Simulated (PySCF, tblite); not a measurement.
# C₅H₁₃BO: geometry, infrared bands and NMR shifts

Aim: predict the infrared bands and NMR shifts of C₅H₁₃BO (`CBCOCCC`).

Programs: tblite 0.8.0 and PySCF 2.14.0, with density-fitted response routines of our own. Each step states its level of theory. These are calculated values for one molecule in the gas phase, unless marked as measured. Atoms are numbered from 0 throughout.

### 1 Starting geometry

20 atoms, charge 0, multiplicity 1; geometry from: force field or distance geometry start.

Bonds of the start (Å): C0–B1 1.59, B1–C2 1.57, C2–O3 1.42, O3–C4 1.41, C4–C5 1.54, C5–C6 1.52, C0–H7 1.11, C0–H8 1.11, C0–H9 1.10, B1–H10 1.19, C2–H11 1.12, C2–H12 1.12, C4–H13 1.10, C4–H14 1.13, C5–H15 1.10, C5–H16 1.11, C6–H17 1.10, C6–H18 1.10, C6–H19 1.12.

### 2 Relaxing the molecule with GFN2-xTB

What the job is given:

```
{"job": {"kind": "relax", "xc": "GFN2-xTB", "basis": "xTB"}, "charge": 0, "multiplicity": 1}
C      3.423900     0.181800    -0.289300
B      2.569500    -0.113200     1.015700
C      1.062300     0.323800     1.142800
O      0.308300    -0.319500     0.127000
C     -1.042600     0.074600     0.220700
C     -1.842600    -0.642800    -0.877700
C     -3.309900    -0.241300    -0.845500
H      2.792900     0.718100    -1.030600
H      4.291900     0.816700    -0.027700
H      3.769400    -0.772100    -0.718900
H      3.089800    -0.671600     1.930800
H      0.684900     0.041400     2.154000
H      1.006200     1.434300     1.025800
H     -1.468800    -0.191800     1.203000
H     -1.133900     1.184400     0.054400
H     -1.417400    -0.386400    -1.858900
H     -1.753300    -1.737800    -0.726000
H     -3.420700     0.842800    -1.009700
H     -3.859500    -0.779800    -1.637200
H     -3.755600    -0.510300     0.144200
```

Started as:

```sh
OMP_NUM_THREADS=1 python probes_run.py task.json out
```

One launch serves the whole session: the jobs run in the order shown.

The log of the run:

```text
step      E/eV     max force
  0    -614.96633    1.230
  1    -615.06045    0.536
  2    -615.10324    0.246
  3    -615.10977    0.221
  4    -615.11622    0.152
  5    -615.12019    0.145
  6    -615.12284    0.116
  7    -615.12417    0.105
  8    -615.12549    0.077
  9    -615.12658    0.071
 10    -615.12735    0.063
 11    -615.12794    0.067
 12    -615.12863    0.077
 13    -615.12953    0.082
 14    -615.13066    0.080
 15    -615.13205    0.109
 16    -615.13389    0.130
 17    -615.13625    0.142
 18    -615.13871    0.136
 19    -615.14103    0.116
 20    -615.14329    0.134
 21    -615.14636    0.162
 22    -615.15146    0.218
 23    -615.15775    0.259
 24    -615.16334    0.178
 25    -615.16763    0.169
 26    -615.17040    0.263
 27    -615.17575    0.199
 28    -615.18203    0.179
 29    -615.18713    0.150
 30    -615.18964    0.155
 31    -615.19213    0.115
 32    -615.19509    0.121
 33    -615.19885    0.126
 34    -615.20190    0.134
 35    -615.20452    0.128
 36    -615.20659    0.098
 37    -615.20917    0.073
 38    -615.21052    0.063
 39    -615.21150    0.068
 40    -615.21224    0.061
 41    -615.21316    0.062
 42    -615.21423    0.064
 43    -615.21538    0.071
 44    -615.21634    0.066
 45    -615.21711    0.060
 46    -615.21773    0.056
 47    -615.21831    0.060
 48    -615.21892    0.058
 49    -615.21937    0.053
 50    -615.21981    0.048
 51    -615.22029    0.064
 52    -615.22086    0.066
 53    -615.22147    0.060
 54    -615.22204    0.056
 55    -615.22265    0.062
 56    -615.22355    0.077
 57    -615.22490    0.096
 58    -615.22655    0.085
 59    -615.22792    0.074
 60    -615.22883    0.064
 61    -615.22956    0.063
 62    -615.23041    0.059
 63    -615.23130    0.066
 64    -615.23202    0.076
 65    -615.23253    0.065
 66    -615.23293    0.042
 67    -615.23330    0.043
 68    -615.23370    0.044
 69    -615.23413    0.049
 70    -615.23463    0.060
 71    -615.23523    0.069
 72    -615.23601    0.073
 73    -615.23701    0.076
 74    -615.23822    0.069
 75    -615.23929    0.078
 76    -615.24011    0.077
 77    -615.24085    0.081
 78    -615.24176    0.073
 79    -615.24288    0.078
 80    -615.24377    0.047
 81    -615.24435    0.053
 82    -615.24476    0.055
 83    -615.24523    0.053
 84    -615.24584    0.056
 85    -615.24642    0.051
 86    -615.24671    0.049
 87    -615.24707    0.040
 88    -615.24747    0.043
 89    -615.24795    0.040
 90    -615.24833    0.052
 91    -615.24864    0.044
 92    -615.24895    0.041
 93    -615.24946    0.055
 94    -615.24996    0.055
 95    -615.25042    0.050
 96    -615.25082    0.051
 97    -615.25123    0.044
 98    -615.25170    0.049
 99    -615.25219    0.047
100    -615.25256    0.047
101    -615.25277    0.039
102    -615.25295    0.027
103    -615.25309    0.021
104    -615.25321    0.017
105    -615.25328    0.018
106    -615.25332    0.019
107    -615.25337    0.019
108    -615.25342    0.015
109    -615.25347    0.014
110    -615.25350    0.011
111    -615.25352    0.010
112    -615.25354    0.012
113    -615.25357    0.014
114    -615.25361    0.017
115    -615.25368    0.021
116    -615.25376    0.023
117    -615.25388    0.029
118    -615.25406    0.048
119    -615.25433    0.061
120    -615.25471    0.059
121    -615.25508    0.037
122    -615.25536    0.048
123    -615.25562    0.047
124    -615.25592    0.058
125    -615.25607    0.067
126    -615.25641    0.063
127    -615.25670    0.032
128    -615.25694    0.022
129    -615.25713    0.026
130    -615.25730    0.024
131    -615.25741    0.017
132    -615.25745    0.012
133    -615.25747    0.011
134    -615.25750    0.009
```

Hardware: 1 thread of Arm Neoverse N1, shared host.

Along the way: (not every step is listed)

```
step  energy from step 0 (eV)  largest force (eV/Å)
   0                   0.0000                1.2301
   1                  -0.0941                0.5360
   2                  -0.1369                0.2455
   3                  -0.1434                0.2206
   4                  -0.1499                0.1525
   5                  -0.1539                0.1448
   6                  -0.1565                0.1155
   7                  -0.1578                0.1053
   8                  -0.1592                0.0769
  20                  -0.1770                0.1343
  32                  -0.2288                0.1215
  44                  -0.2500                0.0656
  56                  -0.2572                0.0765
  68                  -0.2674                0.0442
  80                  -0.2774                0.0467
  92                  -0.2826                0.0413
 104                  -0.2869                0.0166
 116                  -0.2874                0.0229
 128                  -0.2906                0.0216
 129                  -0.2908                0.0257
 130                  -0.2910                0.0240
 131                  -0.2911                0.0166
 132                  -0.2911                0.0120
 133                  -0.2911                0.0107
 134                  -0.2912                0.0094
```

Distances of close pairs at the start and the end, largest changes first:

```
  bond  before (Å)  after (Å)  change (Å)
C6–H19       1.118      1.088      -0.030
 C0–H7       1.111      1.086      -0.025
 C0–B1       1.587      1.563      -0.024
C4–H14       1.126      1.104      -0.022
B1–H10       1.192      1.172      -0.020
 C0–H8       1.107      1.088      -0.019
C5–H16       1.109      1.091      -0.018
C6–H18       1.104      1.087      -0.017
```

The end geometry stands in the next job.

### 3 Vibrational analysis with GFN2-xTB

What the job is given:

```
{"job": {"kind": "ir", "xc": "GFN2-xTB", "basis": "xTB"}, "charge": 0, "multiplicity": 1}
C      3.284806    -0.187369    -0.315918
B      2.649069     0.327615     1.016143
C      1.082698     0.384953     1.211841
O      0.336341    -0.001074     0.072024
C     -1.053833     0.062664     0.270333
C     -1.756570    -0.360087    -1.014542
C     -3.271057    -0.296535    -0.874477
H      2.595788    -0.146197    -1.154296
H      4.206681     0.325014    -0.582816
H      3.551718    -1.236958    -0.183124
H      3.308467     0.663215     1.925081
H      0.797085    -0.254007     2.067979
H      0.784273     1.405692     1.513854
H     -1.350421    -0.601705     1.100438
H     -1.352266     1.089468     0.544618
H     -1.424043     0.295305    -1.820579
H     -1.443514    -1.375418    -1.261471
H     -3.592638     0.718213    -0.649411
H     -3.750302    -0.612918    -1.797497
H     -3.607431    -0.948582    -0.071215
```

The log of the run:

```text
mode    cm-1     km/mol
  1      35.3      2.87
  2      46.0      1.59
  3      73.9      0.24
  4      92.6      0.19
  5     127.1     10.38
  6     161.9      2.83
  7     190.0      0.76
  8     229.1      0.15
  9     367.1      0.84
 10     392.3      0.34
 11     526.3      1.47
 12     565.4      8.51
 13     630.3      0.91
 14     793.7      2.50
 15     801.6      3.85
 16     863.7    114.30
 17     876.3     93.18
 18     909.5      0.04
 19     945.7      7.36
 20    1017.0     20.12
 21    1056.5     27.29
 22    1099.1      8.91
 23    1106.8    118.96
 24    1139.7     15.32
 25    1158.1      2.00
 26    1187.0    175.69
 27    1202.4     22.39
 28    1232.2      8.60
 29    1270.4      1.14
 30    1290.4      1.49
 31    1311.5      3.70
 32    1371.6     28.45
 33    1375.8     27.22
 34    1413.8      1.10
 35    1457.0     15.88
 36    1468.9      5.50
 37    1477.5      1.77
 38    1494.1      0.08
 39    1502.5      3.33
 40    1502.8      3.27
 41    1506.0      2.25
 42    2628.5    145.08
 43    2775.9     70.31
 44    2803.6     80.61
 45    2824.4     51.42
 46    2845.1     89.64
 47    2989.6     16.88
 48    2990.3     27.44
 49    3002.0     22.39
 50    3028.0     29.38
 51    3030.6     58.90
 52    3034.3     46.62
 53    3042.6     32.37
 54    3058.7     16.48
```

Which atoms move in the most intense modes:

| cm⁻¹ | km/mol | atoms |
| --- | --- | --- |
| 864 | 114.3 | H10 34 %, B1 21 % |
| 876 | 93.2 | H10 29 %, H8 17 %, B1 17 % |
| 1107 | 119.0 | O3 42 %, C4 25 %, C2 16 % |
| 1187 | 175.7 | B1 55 %, H10 19 % |
| 2628 | 145.1 | H10 92 % |
| 2776 | 70.3 | H11 49 %, H12 42 % |
| 2804 | 80.6 | H14 46 %, H13 45 % |
| 2845 | 89.6 | H13 47 %, H14 46 % |

### 4 Shielding tensors: PBE0/pcSseg-1

Settings changed since step 3:

```diff
@@ -1,2 +1,2 @@
-{"job": {"kind": "ir", "xc": "GFN2-xTB", "basis": "xTB"}, "charge": 0, "multiplicity": 1}
+{"job": {"kind": "nmr", "xc": "PBE0", "basis": "pcSseg-1"}, "charge": 0, "multiplicity": 1}
 C      3.284806    -0.187369    -0.315918
```

With the program's defaults for keys left out, this is: GIAO PBE0/pcSseg-1 NMR shielding, non-relativistic, gas phase.

The log of the run:

```text
coarse grid: 15664 points
cycle   1  E = -297.8710579922  dE =  5.045e-01  |g| = 6.359e-01  |ddm| = 3.625e+00
cycle   2  E = -297.8073515196  dE =  6.371e-02  |g| = 8.692e-01  |ddm| = 1.432e+00
cycle   3  E = -297.9587318494  dE = -1.514e-01  |g| = 1.064e-01  |ddm| = 9.312e-01
cycle   4  E = -297.9606611063  dE = -1.929e-03  |g| = 3.462e-02  |ddm| = 8.922e-02
cycle   5  E = -297.9609280949  dE = -2.670e-04  |g| = 4.532e-03  |ddm| = 2.865e-02
cycle   6  E = -297.9609323468  dE = -4.252e-06  |g| = 1.450e-03  |ddm| = 4.528e-03
final grid: 148296 points
cycle   7  E = -298.0115466898  dE = -4.017e-05  |g| = 1.228e-02  |ddm| = 2.586e-02
cycle   8  E = -298.0115244718  dE =  2.222e-05  |g| = 1.659e-02  |ddm| = 1.866e-02
cycle   9  E = -298.0115778236  dE = -5.335e-05  |g| = 1.669e-03  |ddm| = 1.128e-02
cycle  10  E = -298.0115784139  dE = -5.903e-07  |g| = 1.165e-04  |ddm| = 1.631e-03
cycle  11  E = -298.0115784164  dE = -2.470e-09  |g| = 5.227e-05  |ddm| = 1.345e-04
cycle  12  E = -298.0115784170  dE = -6.422e-10  |g| = 1.528e-05  |ddm| = 5.323e-05
converged SCF energy = -298.0115784170

GIAO shielding tensors (ppm)
atom      isotropic    diamagn.    paramagn.     s11        s22        s33       span
  0 C      175.973     252.396     -76.423    146.870    179.070    201.979     55.109
  1 B       11.689     189.448    -177.758    -71.380    -13.659    120.107    191.487
  2 C      106.573     248.530    -141.957     82.091     85.754    151.875     69.784
  3 O      296.261     401.094    -104.833    265.531    299.493    323.759     58.228
  4 C      105.597     247.204    -141.607     67.283     90.076    159.431     92.148
  5 C      159.035     247.803     -88.768    143.889    162.365    170.852     26.963
  6 C      175.185     245.664     -70.479    167.889    169.203    188.463     20.574
  7 H       29.609      34.204      -4.595     24.722     29.872     34.233      9.510
  8 H       30.583      27.490       3.093     26.865     28.097     36.788      9.923
  9 H       31.297      29.318       1.979     26.518     29.659     37.715     11.198
 10 H       23.921      29.047      -5.126     18.161     26.476     27.128      8.967
 11 H       27.728      31.126      -3.398     24.041     25.524     33.620      9.578
 12 H       27.648      31.080      -3.432     23.842     25.369     33.733      9.891
 13 H       28.328      33.305      -4.978     24.784     28.565     31.634      6.849
 14 H       28.351      33.303      -4.952     24.760     28.622     31.671      6.911
 15 H       29.968      32.621      -2.653     25.414     29.850     34.641      9.227
 16 H       29.965      32.640      -2.675     25.384     29.821     34.688      9.303
 17 H       30.896      28.619       2.277     26.608     28.999     37.081     10.473
 18 H       30.486      26.734       3.752     25.955     27.851     37.651     11.696
 19 H       30.916      28.593       2.323     26.625     29.050     37.071     10.445
```

Run time: 49 s. Hardware: 1 thread of Arm Neoverse N1, shared host; peak memory 0.83 GiB.

The references, computed at this level on geometries of the same kind, shield at (ppm): 1H TMS 31.72, 13C TMS 186.9, 17O H2O 336.1, 11B BF3·OEt2 100.1. Their shielding less the atom's gives the shift. The references are single molecules in the gas phase, so shifts against H2O, NH3, PH3, H3PO4 or CFCl3 are not on the usual liquid scales and can be off by tens of ppm. Atoms listed in one row are averaged.

```csv
atoms,environment,σ (ppm),δ (ppm),δ scaled to CDCl3
C4,sp3 CH2 bonded to O,105.6,81.3,77.5
C2,sp3 CH2 bonded to B and O,106.6,80.4,76.5
C5,sp3 CH2,159.0,27.9,25.3
C6,methyl carbon,175.2,11.7,9.5
C0,methyl carbon bonded to B,176.0,11.0,8.8
H10,hydrogen on a boron bonded to 2 C,23.92,7.80,–
"H11, H12",hydrogen on an sp3 CH2 bonded to B and O,27.69,4.03,3.90
"H13, H14",hydrogen on an sp3 CH2 bonded to O,28.34,3.38,3.29
"H15, H16",hydrogen on an sp3 CH2,29.97,1.75,1.76
"H7, H8, H9",hydrogen on a methyl carbon bonded to B,30.50,1.22,1.26
"H17, H18, H19",hydrogen on a methyl carbon,30.77,0.95,1.00
B1,"boron bonded to 2 C, H",11.7,88.4,–
O3,ether oxygen,296.3,39.8,–
```

The scaled column applies a straight-line fit of computed shieldings to shifts measured in CDCl3 (root-mean-square error 0.16 ppm for H, 1.9 ppm for C).

The run also stored atomic charges by several schemes (e):

```csv
atoms,Mulliken,IAO,Hirshfeld,ESP fit
C0,-0.52,-0.58,-0.20,-0.47
B1,0.31,0.22,0.19,0.54
C2,-0.13,-0.20,-0.07,-0.02
O3,-0.53,-0.40,-0.14,-0.41
C4,0.07,-0.04,0.00,0.13
C5,-0.28,-0.25,-0.07,0.20
C6,-0.29,-0.42,-0.12,-0.36
```

Mayer bond orders: C0–B1 1.08, B1–C2 1.01, C2–O3 0.88, O3–C4 0.93, C4–C5 1.03, C5–C6 1.05.

### 5 Outcome

```
                                                              quantity                                   value
                             strongest single infrared mode (GFN2-xTB)                   1187 cm⁻¹, 176 km/mol
                                          zero-point energy (GFN2-xTB)                          107.7 kcal/mol
                                13C shifts against TMS (PBE0/pcSseg-1)        81.3, 80.4, 27.9, 11.7, 11.0 ppm
1H shifts against TMS (PBE0/pcSseg-1, means over atoms taken as alike)  7.80, 4.03, 3.38, 1.75, 1.22, 0.95 ppm
                           11B shifts against BF3·OEt2 (PBE0/pcSseg-1)                                88.4 ppm
                                17O shifts against H2O (PBE0/pcSseg-1)                                39.8 ppm
```

**Reading.** The optimisation took 134 steps and gained 0.291 eV; among the close pairs (by a distance rule), C6–H19 changed most, from 1.118 to 1.088 Å. All 54 modes are real, so the xTB geometry is a minimum. The strongest single mode, at 1187 cm⁻¹, moves mainly B1. GFN2-xTB is a fitted tight-binding method: band positions and strengths are rough. Its intensities can rank the bands wrongly. At PBE0/pcSseg-1: The largest span, 191 ppm, is at B1, where the paramagnetic term is -178 ppm.
